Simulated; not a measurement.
# Si64Fe: the cost of one run

Method: density functional theory, PAW datasets, plane waves.

## Step 1: The system as built

65 atoms (64 Si, 1 Fe); a = 10.866 Å, b = 10.866 Å, c = 10.866 Å, α = 90.00°, β = 90.00°, γ = 90.00°. All atoms were shaken off their sites by about 0.02 Å along each axis. Defect site 1: (0.375, 0.375, 0.375). Starting moments add up to 5 μB.

Plan of the steps: (2) PBEsol relaxation at the single k point (¼, ¼, ¼), on 1 × NVIDIA H100 80GB HBM3 with 2 threads of AMD EPYC 7R13; (3) HSE06 single point at the single k point (¼, ¼, ¼), on 1 × NVIDIA H100 80GB HBM3 with 2 threads of AMD EPYC 7R13; (4) r²SCAN single point at the single k point (¼, ¼, ¼), on 1 × NVIDIA H100 80GB HBM3 with 2 threads of AMD EPYC 7R13.

## Step 2: PBEsol relaxation in the fixed cell

in.yaml

```yaml
crystal:
  lattice:
    - [10.865579, 0.000000, 0.000000]
    - [0.000000, 10.865579, 0.000000]
    - [0.000000, 0.000000, 10.865579]
  atoms:
    - { symbol: Si, position: [0.998795, 0.999205, 0.001507] }
    - { symbol: Si, position: [0.000327, 0.998648, 0.499852] }
    - { symbol: Si, position: [0.998608, 0.502254, 0.997702] }
    - { symbol: Si, position: [0.001253, 0.498811, 0.499206] }
    - { symbol: Si, position: [0.500017, 0.001470, 0.999993] }
    - { symbol: Si, position: [0.499953, 0.002525, 0.501356] }
    - { symbol: Si, position: [0.495834, 0.500250, 0.002908] }
    - { symbol: Si, position: [0.501061, 0.502265, 0.503065] }
    - { symbol: Si, position: [0.124422, 0.125152, 0.122406] }
    - { symbol: Si, position: [0.124164, 0.122984, 0.623937] }
    - { symbol: Si, position: [0.124247, 0.624119, 0.126339] }
    - { symbol: Si, position: [0.124331, 0.624413, 0.624287] }
    - { symbol: Si, position: [0.626072, 0.123678, 0.124216] }
    - { symbol: Si, position: [0.623701, 0.123612, 0.624296] }
    - { symbol: Si, position: [0.626005, 0.626565, 0.123440] }
    - { symbol: Si, position: [0.625229, 0.621891, 0.625301] }
    - { symbol: Si, position: [0.249299, 0.250022, 0.997755] }
    - { symbol: Si, position: [0.249739, 0.250945, 0.498238] }
    - { symbol: Si, position: [0.249875, 0.748020, 0.998303] }
    - { symbol: Si, position: [0.250040, 0.749940, 0.503121] }
    - { symbol: Si, position: [0.746380, 0.250301, 0.997119] }
    - { symbol: Si, position: [0.747557, 0.249383, 0.500901] }
    - { symbol: Si, position: [0.750049, 0.746918, 0.000407] }
    - { symbol: Si, position: [0.752176, 0.749270, 0.499574] }
    - { symbol: Si, position: [0.375612, 0.374979, 0.126171] }
    - { symbol: Si, position: [0.376624, 0.374918, 0.624734] }
    - { symbol: Si, position: [0.375690, 0.877149, 0.125032] }
    - { symbol: Si, position: [0.374112, 0.869970, 0.626040] }
    - { symbol: Si, position: [0.877379, 0.373754, 0.125822] }
    - { symbol: Si, position: [0.872840, 0.376089, 0.625237] }
    - { symbol: Si, position: [0.875733, 0.875412, 0.123401] }
    - { symbol: Si, position: [0.874938, 0.875748, 0.622555] }
    - { symbol: Si, position: [0.252125, 0.999818, 0.249831] }
    - { symbol: Si, position: [0.249713, 0.003006, 0.752116] }
    - { symbol: Si, position: [0.247515, 0.497595, 0.251164] }
    - { symbol: Si, position: [0.251744, 0.497976, 0.748319] }
    - { symbol: Si, position: [0.746774, 0.000192, 0.246056] }
    - { symbol: Si, position: [0.748599, 0.999190, 0.748848] }
    - { symbol: Si, position: [0.751864, 0.500112, 0.246992] }
    - { symbol: Si, position: [0.751275, 0.498606, 0.747817] }
    - { symbol: Si, position: [0.376743, 0.122437, 0.376761] }
    - { symbol: Si, position: [0.372464, 0.128854, 0.876879] }
    - { symbol: Si, position: [0.375434, 0.623485, 0.376745] }
    - { symbol: Si, position: [0.374797, 0.627122, 0.874548] }
    - { symbol: Si, position: [0.875164, 0.124400, 0.377411] }
    - { symbol: Si, position: [0.874899, 0.127847, 0.875944] }
    - { symbol: Si, position: [0.873462, 0.624333, 0.377804] }
    - { symbol: Si, position: [0.877430, 0.625179, 0.875424] }
    - { symbol: Si, position: [0.999443, 0.247605, 0.249530] }
    - { symbol: Si, position: [0.997919, 0.246209, 0.749756] }
    - { symbol: Si, position: [0.997183, 0.747449, 0.250173] }
    - { symbol: Si, position: [0.999811, 0.751893, 0.746886] }
    - { symbol: Si, position: [0.499852, 0.250226, 0.248154] }
    - { symbol: Si, position: [0.502233, 0.250892, 0.751495] }
    - { symbol: Si, position: [0.498396, 0.749189, 0.249298] }
    - { symbol: Si, position: [0.501478, 0.748207, 0.752834] }
    - { symbol: Si, position: [0.126522, 0.375783, 0.375376] }
    - { symbol: Si, position: [0.124036, 0.371857, 0.877663] }
    - { symbol: Si, position: [0.124689, 0.875127, 0.375498] }
    - { symbol: Si, position: [0.125690, 0.871002, 0.875966] }
    - { symbol: Si, position: [0.624246, 0.376597, 0.374260] }
    - { symbol: Si, position: [0.623477, 0.377016, 0.873120] }
    - { symbol: Si, position: [0.625128, 0.873256, 0.374778] }
    - { symbol: Si, position: [0.624001, 0.870169, 0.873908] }
    - { symbol: Fe, position: [0.377237, 0.376210, 0.375449], spin: 5 }
  symmetry: { detect: false }
kpoints:
  mp_grid: { grid: [1, 1, 1], shift: [0.25, 0.25, 0.25] }
hamiltonian:
  xc: pbesol
total_charge: 1
magnetization:
  spin_polarized: true
scf:
  occupations: { method: fermi_dirac, width: 0.01 }
relax:
  f_tol: 0.03
  max_steps: 80
  escape_saddle: false
  adjacent_minimum: "off"
output:
  forces: true
  eigenvalues: true
  populations: true
  charged_corrections: { epsilon: 11.7 }
```

Started as:

```
dft run in.yaml --threads 2 --pin off --max-ram 20900MiB --runs-dir r --events-out ev --progress --plain --backend cuda --devices 0, --max-vram 18GiB
```

Q: Estimate wall time and peak memory on 1 × NVIDIA H100 80GB HBM3 with 2 threads of AMD EPYC 7R13, shared host.

About 14 s, with a peak of 1.5 GiB on the host.
